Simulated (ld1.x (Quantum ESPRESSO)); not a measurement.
# A PAW potential for mercury, from input to tests

Do these settings give a usable potential? It is generated, then checked for transferability, scattering, ghosts and hardness.

Method: ld1.x (Quantum ESPRESSO) 7.5, PBE, scalar-relativistic.

## (1) Settings

The settings as typed:

| Property | Result |
| --- | --- |
| element | mercury (Hg, Z = 80) |
| type | PAW |
| frozen core | [Xe] 4f14 |
| valence charge | 12 |
| reference configuration | 5d10 6s2 6p0 |
| partial waves | 6s (bound): rcut 1.85, rcutus 2.00 bohr; 6s channel at 1.35 Ry: rcut 1.85, rcutus 2.00 bohr; 6p (bound, empty): rcut 2.95, rcutus 3.95 bohr; 6p channel at 0.55 Ry: rcut 2.95, rcutus 3.95 bohr; 5d (bound): rcut 1.25, rcutus 1.45 bohr; 5d channel at -0.4 Ry: rcut 1.25, rcutus 1.45 bohr |
| local potential | all-electron potential smoothed inside 1.35 bohr (lloc = -1) |
| core correction | Bessel-smoothed model core inside 0.85 bohr |
| augmentation charge | PSQ, radius 1.35 bohr |

The outer shells as boxes (Hund's rule for the drawing; the calculation is spin-unpolarised):

```
[Xe] core
4f [↑↓][↑↓][↑↓][↑↓][↑↓][↑↓][↑↓]
5d [↑↓][↑↓][↑↓][↑↓][↑↓]
6s [↑↓]
6p [  ][  ][  ]
```

An earlier all-electron run gives the scale for the radii.

All-electron outer shells of the reference configuration (PBE, scalar-relativistic, ld1.x):

```tsv
shell	level (eV)	outermost node (bohr)	outermost maximum (bohr)
4f	-95.89	–	0.37
5p	-66.52	0.51	0.93
5d	-9.86	0.55	1.17
6s	-6.82	1.08	2.21
6p	-1.05	1.28	3.34
```

## (2) The generation run

The input, Hg.in:

```
 &input
   title='Hg', zed=80., rel=1, dft='PBE', iswitch=3,
   config='[Xe] 4f14 5d10 6s2 6p0',
   nld=3, rlderiv=4.30, eminld=-3.0, emaxld=5.0, deld=0.02
 /
 &inputp
   pseudotype=3, lpaw=.true., tm=.true., lloc=-1, rcloc=1.35,
   nlcc=.true., new_core_ps=.true., rcore=0.85,
   which_augfun='PSQ', rmatch_augfun=1.35,
   file_pseudopw='Hg.UPF', file_wfcaegen='ae.wfc', file_wfcncgen='nc.wfc', file_beta='beta', file_chi='chi', file_wfcusgen='us.wfc'
 /
6
6S  1  0   2.00   0.00  1.85  2.00  0.0
6S  1  0   0.00   1.35  1.85  2.00  0.0
6P  2  1   0.00   0.00  2.95  3.95  0.0
6P  2  1   0.00   0.55  2.95  3.95  0.0
5D  3  2  10.00   0.00  1.25  1.45  0.0
5D  3  2   0.00  -0.40  1.25  1.45  0.0
 &test
   configts(1)='5d10 6s2 6p0'
 /
```

The run is started by

```console
ld1.x < Hg.in > Hg.out
```

Output in Hg.out (without the banner and most projector matrices):

```text
     Program LD1 v.7.5
     --------------------------- All-electron run ----------------------------

     Hg
     scalar relativistic calculation

     atomic number is 80.00
     dft =PBE   lsd =0 sic =0 latt =0  beta=0.20 tr2=1.0E-14
     Exchange-correlation= PBE
                           (   1   4   3   4   0   0   0)
     mesh =1279 r(mesh) =  98.78773 a.u. xmin = -7.00 dx = 0.01250
     1 Ry =  13.60569312 eV, c = 137.03599908

     n l     nl                  e(Ry)          e(Ha)          e(eV)
     1 0     1S 1( 2.00)     -6114.2189     -3057.1094    -83188.1858
     2 0     2S 1( 2.00)     -1083.6157      -541.8078    -14743.3425
     2 1     2P 1( 6.00)      -934.2430      -467.1215    -12711.0234
     3 0     3S 1( 2.00)      -257.1447      -128.5723     -3498.6314
     3 1     3P 1( 6.00)      -213.9981      -106.9990     -2911.5919
     4 0     4S 1( 2.00)       -56.5392       -28.2696      -769.2548
     4 1     4P 1( 6.00)       -42.3970       -21.1985      -576.8407
     3 2     3D 1(10.00)      -168.6586       -84.3293     -2294.7168
     5 0     5S 1( 2.00)        -8.6862        -4.3431      -118.1816
     5 1     5P 1( 6.00)        -4.8888        -2.4444       -66.5152
     4 2     4D 1(10.00)       -25.6322       -12.8161      -348.7442
     4 3     4F 1(14.00)        -7.0476        -3.5238       -95.8877
     5 2     5D 1(10.00)        -0.7247        -0.3624        -9.8601
     6 0     6S 1( 2.00)        -0.5010        -0.2505        -6.8165
     6 1     6P 1( 0.00)        -0.0769        -0.0384        -1.0459

     final scf error:  8.0E-15 reached in  36 iterations

     Etot =  -39245.432733 Ry,  -19622.716367 Ha, -533961.314250 eV

     Ekin =   44069.436886 Ry,   22034.718443 Ha,  599595.234369 eV
     Encl =  -97785.010459 Ry,  -48892.505229 Ha,-1330432.844334 eV
     Eh   =   15210.777881 Ry,    7605.388940 Ha,  206953.176010 eV
     Exc  =    -740.637041 Ry,    -370.318520 Ha,  -10076.880295 eV

     normalization and overlap integrals

     s(1S/1S) =  1.000000  <r> =   0.0166  <r2> =    0.0004  r(max) =   0.0102
     s(2S/2S) =  1.000000  <r> =   0.0699  <r2> =    0.0058  r(max) =   0.0589
     s(2P/2P) =  1.000000  <r> =   0.0633  <r2> =    0.0049  r(max) =   0.0488
     s(3S/3S) =  1.000000  <r> =   0.1806  <r2> =    0.0373  r(max) =   0.1662
     s(3P/3P) =  1.000000  <r> =   0.1821  <r2> =    0.0385  r(max) =   0.1662
     s(4S/4S) =  1.000000  <r> =   0.3992  <r2> =    0.1798  r(max) =   0.3746
     s(4P/4P) =  1.000000  <r> =   0.4254  <r2> =    0.2057  r(max) =   0.3938
     s(3D/3D) =  1.000000  <r> =   0.1650  <r2> =    0.0319  r(max) =   0.1361
     s(5S/5S) =  1.000000  <r> =   0.9014  <r2> =    0.9114  r(max) =   0.8232
     s(5P/5P) =  1.000000  <r> =   1.0396  <r2> =    1.2223  r(max) =   0.9328
     s(4D/4D) =  1.000000  <r> =   0.4489  <r2> =    0.2327  r(max) =   0.4037
     s(4F/4F) =  1.000000  <r> =   0.4825  <r2> =    0.2810  r(max) =   0.3653
     s(5D/5D) =  1.000000  <r> =   1.4992  <r2> =    2.6878  r(max) =   1.1682
     s(6S/6S) =  1.000000  <r> =   2.6974  <r2> =    8.3850  r(max) =   2.2100
     s(6P/6P) =  1.000000  <r> =   4.5917  <r2> =   25.5296  r(max) =   3.3383

     ------------------------ End of All-electron run ------------------------

     --------------------- Generating PAW atomic setup --------------------

      Generating local potential from pseudized AE potential:
      Matching radius rcloc =   1.3500

      Local pseudo, rcloc= 1.340 Estimated cut-off energy=    14.20 Ry

      Computing core charge for nlcc:

       r > 0.85 : true rho core
      Core charge pseudized with two Bessel functions
      Integrated core pseudo-charge :  23.84
      Wfc-us  6S rcutus= 2.000  Estimated cut-off energy=    10.66 Ry
      Wfc-us  6S rcutus= 2.000  Estimated cut-off energy=    13.21 Ry
      Wfc-us  6P rcutus= 3.927  Estimated cut-off energy=     4.95 Ry
      Wfc-us  6P rcutus= 3.927  Estimated cut-off energy=     7.70 Ry
      Wfc-us  5D rcutus= 1.445  Estimated cut-off energy=    54.66 Ry
      Wfc-us  5D rcutus= 1.445  Estimated cut-off energy=    55.47 Ry

     Required augmentation: PSQ   radius:    1.350000

     Q pseudized with Bessel functions
     Expected ecutrho=     235.2786 due to l1=  2   l2=  2

     Estimated PAW energy = -804.962046 Ryd

     The PAW screened D coefficients
     0.81898     0.99899     0.00000     0.00000     0.00000     0.00000
     0.99899     1.22125     0.00000     0.00000     0.00000     0.00000
     0.00000     0.00000     0.30635     0.37613     0.00000     0.00000
     0.00000     0.00000     0.37613     0.46508     0.00000     0.00000
     0.00000     0.00000     0.00000     0.00000     0.83852     0.57597
     0.00000     0.00000     0.00000     0.00000     0.57597     0.39592

     The PAW descreened D coefficients (US)
     1.58472     1.77018     0.00000     0.00000     0.00000     0.00000
     1.77018     1.98769     0.00000     0.00000     0.00000     0.00000
     0.00000     0.00000     0.37631     0.41381     0.00000     0.00000
     0.00000     0.00000     0.41381     0.45209     0.00000     0.00000
     0.00000     0.00000     0.00000     0.00000     0.93234     0.62813
     0.00000     0.00000     0.00000     0.00000     0.62813     0.42418

     ------------------- End of pseudopotential generation -------------------

     [... the all-electron block is printed once more ...]


     Computing logarithmic derivative in   4.31347
     Computing logarithmic derivative in   4.31347
     Computing the partial wave expansion
     R is outside the sphere for l=    0 j= 0.00
     R is outside the sphere for l=    0 j= 0.00
     R is outside the sphere for l=    1 j= 0.00
     R is outside the sphere for l=    1 j= 0.00
     R is outside the sphere for l=    2 j= 0.00
     R is outside the sphere for l=    2 j= 0.00

     ---------------------- Testing the pseudopotential ----------------------

     Hg
     scalar relativistic calculation

     atomic number is 80.00   valence charge is 12.00
     dft = SLA  PW   PBX  PBC   lsd =0 sic =0 latt =0  beta=0.20 tr2=1.0E-14
     mesh =1279 r(mesh) =  98.78773 xmin = -7.00 dx = 0.01250

     n l     nl             e AE (Ry)        e PS (Ry)    De AE-PS (Ry)
     3 2     5D   1(10.00)       -0.72470       -0.72471        0.00001
     1 0     6S   1( 2.00)       -0.50100       -0.50100        0.00000
     2 1     6P   1( 0.00)       -0.07687       -0.07687       -0.00000

     eps = 1.0E-15  iter =  4

     Etot =  -39245.432733 Ry,  -19622.716367 Ha, -533961.314250 eV
     Etotps =  -804.962121 Ry,    -402.481060 Ha,  -10952.067593 eV

     Ekin =     192.378413 Ry,      96.189206 Ha,    2617.441650 eV
     Encl =    -334.944289 Ry,    -167.472145 Ha,   -4557.149213 eV
     Ehrt =      78.240775 Ry,      39.120387 Ha,    1064.519974 eV
     Ecxc =    -740.637020 Ry,    -370.318510 Ha,  -10076.880005 eV
     (Ecc =     -66.833674 Ry,     -33.416837 Ha,    -909.318460 eV)

     ---------------------- End of pseudopotential test ----------------------
```

Wall time 4.4 s (1 thread of Intel Xeon Platinum 8259CL at 2.50GHz, shared host). This counts the later configuration tests of the new file too.

Partial waves on a coarse radial grid (AE all-electron, PS pseudo):

| r (bohr) | 6p AE | 6p PS | 5d AE | 5d PS |
| --- | --- | --- | --- | --- |
| 0.198 | -0.0116 | 0.0062 | -0.0431 | 0.0246 |
| 0.395 | 0.0892 | 0.0241 | -0.3952 | 0.1671 |
| 0.593 | -0.0939 | 0.0530 | 0.1389 | 0.4346 |
| 0.790 | -0.1824 | 0.0908 | 0.6195 | 0.7140 |
| 0.988 | -0.1471 | 0.1356 | 0.8525 | 0.8844 |
| 1.185 | -0.0511 | 0.1846 | 0.9018 | 0.9120 |
| 1.383 | 0.0598 | 0.2355 | 0.8544 | 0.8546 |
| 1.580 | 0.1623 | 0.2854 | 0.7668 | 0.7668 |
| 1.778 | 0.2495 | 0.3325 | 0.6681 | 0.6681 |
| 1.975 | 0.3194 | 0.3744 | 0.5730 | 0.5730 |
| 2.173 | 0.3740 | 0.4103 | 0.4866 | 0.4866 |
| 2.370 | 0.4148 | 0.4390 | 0.4112 | 0.4112 |
| 2.568 | 0.4446 | 0.4608 | 0.3460 | 0.3460 |
| 2.765 | 0.4648 | 0.4756 | 0.2908 | 0.2908 |
| 2.963 | 0.4776 | 0.4844 | 0.2440 | 0.2440 |
| 3.160 | 0.4842 | 0.4881 | 0.2047 | 0.2047 |
| 3.358 | 0.4858 | 0.4877 | 0.1715 | 0.1715 |
| 3.555 | 0.4836 | 0.4842 | 0.1438 | 0.1438 |
| 3.753 | 0.4783 | 0.4784 | 0.1205 | 0.1205 |
| 3.950 | 0.4707 | 0.4707 | 0.1011 | 0.1011 |
| 4.148 | 0.4611 | 0.4611 | 0.0848 | 0.0848 |
| 4.345 | 0.4502 | 0.4502 | 0.0712 | 0.0712 |
| 4.542 | 0.4380 | 0.4380 | 0.0598 | 0.0598 |
| 4.740 | 0.4250 | 0.4250 | 0.0502 | 0.0502 |
| 4.938 | 0.4112 | 0.4112 | 0.0422 | 0.0422 |
| 5.135 | 0.3970 | 0.3970 | 0.0355 | 0.0355 |

## (3) Testing the new file in other configurations

The input, Hg.test.in:

```
 &input
   title='Hg', zed=80., rel=1, dft='PBE', iswitch=2,
   config='[Xe] 4f14 5d10 6s2 6p0'
 /
 &test
   file_pseudo='Hg.UPF', nconf=8,
   configts(1)='5d10 6s2 6p0',
   configts(2)='5d10 6s1 6p0',
   configts(3)='5d10 6s0 6p0',
   configts(4)='5d9 6s0 6p0',
   configts(5)='5d10 6s1.5 6p0',
   configts(6)='5d8 6s0 6p0',
   configts(7)='5d10 6s1 6p1',
   configts(8)='5d10 6s0 6p2'
 /
```

The run is started by

```console
ld1.x < Hg.test.in > Hg.test.out
```

Hg.test.out, the pseudopotential blocks, each with the warnings that came before it:

```text
     ---------------------- Testing the pseudopotential ----------------------

     Hg
     scalar relativistic calculation

     atomic number is 80.00   valence charge is 12.00
     dft =SLA  PW   PBX  PBC   lsd =0 sic =0 latt =0  beta=0.20 tr2=1.0E-14
     mesh =1279 r(mesh) =  98.78773 xmin = -7.00 dx = 0.01250

     n l     nl             e AE (Ry)        e PS (Ry)    De AE-PS (Ry)
     3 2     5D   1(10.00)       -0.72470       -0.72471        0.00001
     1 0     6S   1( 2.00)       -0.50100       -0.50100        0.00000
     2 1     6P   1( 0.00)       -0.07687       -0.07687       -0.00000

     eps = 1.0E-15  iter =  4

     Etot =  -39245.432733 Ry,  -19622.716367 Ha, -533961.314250 eV
     Etotps =  -804.962121 Ry,    -402.481060 Ha,  -10952.067593 eV

     Ekin =     192.378413 Ry,      96.189206 Ha,    2617.441650 eV
     Encl =    -334.944289 Ry,    -167.472145 Ha,   -4557.149213 eV
     Ehrt =      78.240775 Ry,      39.120387 Ha,    1064.519974 eV
     Ecxc =    -740.637020 Ry,    -370.318510 Ha,  -10076.880005 eV
     (Ecc =     -66.833674 Ry,     -33.416837 Ha,    -909.318460 eV)

     ---------------------- End of pseudopotential test ----------------------

     ---------------------- Testing the pseudopotential ----------------------

     Hg
     [...]
     n l     nl             e AE (Ry)        e PS (Ry)    De AE-PS (Ry)
     3 2     5D   1(10.00)       -1.38485       -1.38477       -0.00008
     1 0     6S   1( 1.00)       -1.08135       -1.08152        0.00017
     2 1     6P   1( 0.00)       -0.54743       -0.54754        0.00011

     eps = 2.3E-15  iter =  7

     Etot =  -39244.647215 Ry,  -19622.323607 Ha, -533950.626722 eV
     Etotps =  -804.176236 Ry,    -402.088118 Ha,  -10941.375088 eV
     dEtot_ae =       0.785519 Ry
     dEtot_ps =       0.785885 Ry,   Delta E=      -0.000366 Ry

     [...]
     ---------------------- End of pseudopotential test ----------------------

     ---------------------- Testing the pseudopotential ----------------------

     Hg
     [...]
     n l     nl             e AE (Ry)        e PS (Ry)    De AE-PS (Ry)
     3 2     5D   1(10.00)       -2.11540       -2.11589        0.00049
     1 0     6S   1( 0.00)       -1.71684       -1.71734        0.00050
     2 1     6P   1( 0.00)       -1.09195       -1.09267        0.00072

     eps = 9.6E-15  iter =  6

     Etot =  -39243.252559 Ry,  -19621.626280 Ha, -533931.651471 eV
     Etotps =  -802.780777 Ry,    -401.390388 Ha,  -10922.388895 eV
     dEtot_ae =       2.180174 Ry
     dEtot_ps =       2.181344 Ry,   Delta E=      -0.001170 Ry

     [...]
     ---------------------- End of pseudopotential test ----------------------

     ---------------------- Testing the pseudopotential ----------------------

     Hg
     [...]
     n l     nl             e AE (Ry)        e PS (Ry)    De AE-PS (Ry)
     3 2     5D   1( 9.00)       -3.12207       -3.13296        0.01089  !
     1 0     6S   1( 0.00)       -2.51028       -2.51349        0.00320
     2 1     6P   1( 0.00)       -1.77067       -1.77950        0.00883  !

     eps = 1.6E-15  iter =  7

     Etot =  -39240.641436 Ry,  -19620.320718 Ha, -533896.125328 eV
     Etotps =  -800.163958 Ry,    -400.081979 Ha,  -10886.785263 eV
     dEtot_ae =       4.791297 Ry
     dEtot_ps =       4.798163 Ry,   Delta E=      -0.006865 Ry

     [...]
     ---------------------- End of pseudopotential test ----------------------

     ---------------------- Testing the pseudopotential ----------------------

     Hg
     [...]
     n l     nl             e AE (Ry)        e PS (Ry)    De AE-PS (Ry)
     3 2     5D   1(10.00)       -1.04467       -1.04458       -0.00009
     1 0     6S   1( 1.50)       -0.78314       -0.78321        0.00007
     2 1     6P   1( 0.00)       -0.29976       -0.29980        0.00003

     eps = 6.3E-15  iter =  8

     Etot =  -39245.112551 Ry,  -19622.556276 Ha, -533956.957947 eV
     Etotps =  -804.641804 Ry,    -402.320902 Ha,  -10947.709463 eV
     dEtot_ae =       0.320182 Ry
     dEtot_ps =       0.320317 Ry,   Delta E=      -0.000134 Ry

     [...]
     ---------------------- End of pseudopotential test ----------------------

     Warning: n=2, l=1 expected 0 nodes, found 1
     ---------------------- Testing the pseudopotential ----------------------

     Hg
     [...]
     n l     nl             e AE (Ry)        e PS (Ry)    De AE-PS (Ry)
     3 2     5D   1( 8.00)       -4.20591       -4.23537        0.02946  !
     1 0     6S   1( 0.00)       -3.36327       -3.37325        0.00998  !
     2 1     6P   1( 0.00)       -2.51656       -2.51656        0.00000

     eps = 3.1E-16  iter =  7

     Etot =  -39236.984425 Ry,  -19618.492212 Ha, -533846.369155 eV
     Etotps =  -796.486439 Ry,    -398.243220 Ha,  -10836.750072 eV
     dEtot_ae =       8.448309 Ry
     dEtot_ps =       8.475682 Ry,   Delta E=      -0.027373 Ry

     [...]
     ---------------------- End of pseudopotential test ----------------------

     ---------------------- Testing the pseudopotential ----------------------

     Hg
     [...]
     n l     nl             e AE (Ry)        e PS (Ry)    De AE-PS (Ry)
     3 2     5D   1(10.00)       -0.88438       -0.88436       -0.00002
     1 0     6S   1( 1.00)       -0.61674       -0.61679        0.00005
     2 1     6P   1( 1.00)       -0.15271       -0.15273        0.00002

     eps = 5.2E-16  iter =  8

     Etot =  -39244.988876 Ry,  -19622.494438 Ha, -533955.275259 eV
     Etotps =  -804.518107 Ry,    -402.259054 Ha,  -10946.026482 eV
     dEtot_ae =       0.443858 Ry
     dEtot_ps =       0.444013 Ry,   Delta E=      -0.000156 Ry

     [...]
     ---------------------- End of pseudopotential test ----------------------

     ---------------------- Testing the pseudopotential ----------------------

     Hg
     [...]
     n l     nl             e AE (Ry)        e PS (Ry)    De AE-PS (Ry)
     3 2     5D   1(10.00)       -1.01557       -1.01513       -0.00045
     1 0     6S   1( 0.00)       -0.70677       -0.70672       -0.00006
     2 1     6P   1( 2.00)       -0.21092       -0.21098        0.00005

     eps = 1.4E-15  iter = 15

     Etot =  -39244.508454 Ry,  -19622.254227 Ha, -533948.738793 eV
     Etotps =  -804.037581 Ry,    -402.018790 Ha,  -10939.488585 eV
     dEtot_ae =       0.924279 Ry
     dEtot_ps =       0.924540 Ry,   Delta E=      -0.000261 Ry

     [...]
     ---------------------- End of pseudopotential test ----------------------
```

Energies count from the reference configuration 5d10 6s2 6p0; the error is all-electron less pseudo. A star marks tests that logged a warning.

```csv
valence configuration,charge,ΔE all-electron (eV),error AE − PS (meV)
5d10 6s1 6p0,+1,10.688,-5.0
5d10 6s0 6p0,+2,29.663,-16
5d9 6s0 6p0,+3,65.189,-93
5d10 6s1.5 6p0,+0.5,4.356,-1.8
5d8 6s0 6p0 *,+4,114.945,-372
5d10 6s1 6p1,0,6.039,-2.1
5d10 6s0 6p2,0,12.575,-3.6
```

## (4) Does it scatter like the atom?

Taken from the files of the generation run. The phase is arctan(r·u′/u) with u = r·R, unwrapped, with energies in Ry. A pole is an energy at which the radial function vanishes at the test radius. The pseudo phase is shifted by a multiple of π to meet the all-electron one at the reference energy. Levels narrower than the energy grid can be missing from the poles. Left out: p, where the overlap operator is not positive , so their phases aren't trusted. The last column is the largest difference on the grid between −1 and +1 Ry.

| channel | radius (bohr) | reference (Ry) | poles AE | poles PS | window around the reference with phases within 0.05 rad (Ry) | largest difference near zero (rad) |
| --- | --- | --- | --- | --- | --- | --- |
| s | 4.31 | -0.50 | -0.36, 2.18 | -0.36, 2.18 | below 3.7 | 0.000 |
| d | 4.31 | -0.72 | -0.71, 1.51, 4.66 | -0.71, 1.51, 4.65 | the whole range | 0.001 |

Phases (rad) along the scan:

| E (Ry) | d AE | d PS | s AE | s PS |
| --- | --- | --- | --- | --- |
| -3.00 | 1.439 | 1.439 | 1.430 | 1.430 |
| -2.52 | 1.428 | 1.428 | 1.415 | 1.415 |
| -2.04 | 1.413 | 1.413 | 1.395 | 1.395 |
| -1.56 | 1.391 | 1.391 | 1.361 | 1.361 |
| -1.08 | 1.354 | 1.354 | 1.286 | 1.286 |
| -0.60 | -1.791 | -1.791 | 0.183 | 0.183 |
| -0.12 | -1.933 | -1.933 | -1.739 | -1.739 |
| 0.36 | -2.471 | -2.471 | -2.009 | -2.009 |
| 0.84 | -4.341 | -4.341 | -3.543 | -3.543 |
| 1.32 | -4.659 | -4.659 | -4.486 | -4.486 |
| 1.80 | -4.780 | -4.780 | -4.649 | -4.649 |
| 2.28 | -4.915 | -4.916 | -4.726 | -4.727 |
| 2.76 | -5.485 | -5.503 | -4.791 | -4.792 |
| 3.24 | -7.486 | -7.493 | -4.882 | -4.885 |
| 3.72 | -7.729 | -7.731 | -5.160 | -5.199 |
| 4.20 | -7.808 | -7.809 | -7.173 | -7.310 |
| 4.68 | -7.855 | -7.857 | -7.662 | -7.698 |

## (5) Cutoff and ghost test in a Bessel basis

A separate test, outside the generator: the pseudo-atom's Hamiltonian at the reference potential is diagonalised in spherical Bessel functions j_l(qr) that vanish at 20 bohr, with q² up to the cutoff.

No cutoffs are read. The overlap operator is not positive in p (lowest eigenvalue -0.156), so the test is not defined there. Ghost test: ghost state, bound below the all-electron valence or empty levels of the same l: s at -228.9 eV (p not tested).

## (6) What came out

| quantity | value |
| --- | --- |
| cutoffs | not determined |
| bound ghosts | s at -228.85 eV |
| largest test error (AE − PS) | -372 meV, for 5d8 6s0 6p0 (this test logged a warning) |
| largest phase difference near zero energy, channels read | 0.001 rad |
| lowest eigenvalue of the overlap (Bessel basis) | -0.156 (p) |
| density cutoff estimated by the generator | 235 Ry |

**Reading.** A bound ghost (s) makes it unfit for use: electrons can fall into a state that the atom doesn't have. The overlap operator is not positive definite in p, so a plane-wave run would break down once the basis is large enough. The worst unpolarised test, 5d8 6s0 6p0, is off by 372 meV on 114.9 eV; by total energies transferability rates as poor. That test lies far up in energy; among those under 40 eV, nearer to bonding, the largest error is 16 meV. No cutoffs are read. Near zero energy the phases of the channels with partial waves that could be evaluated agree within 0.001 rad.
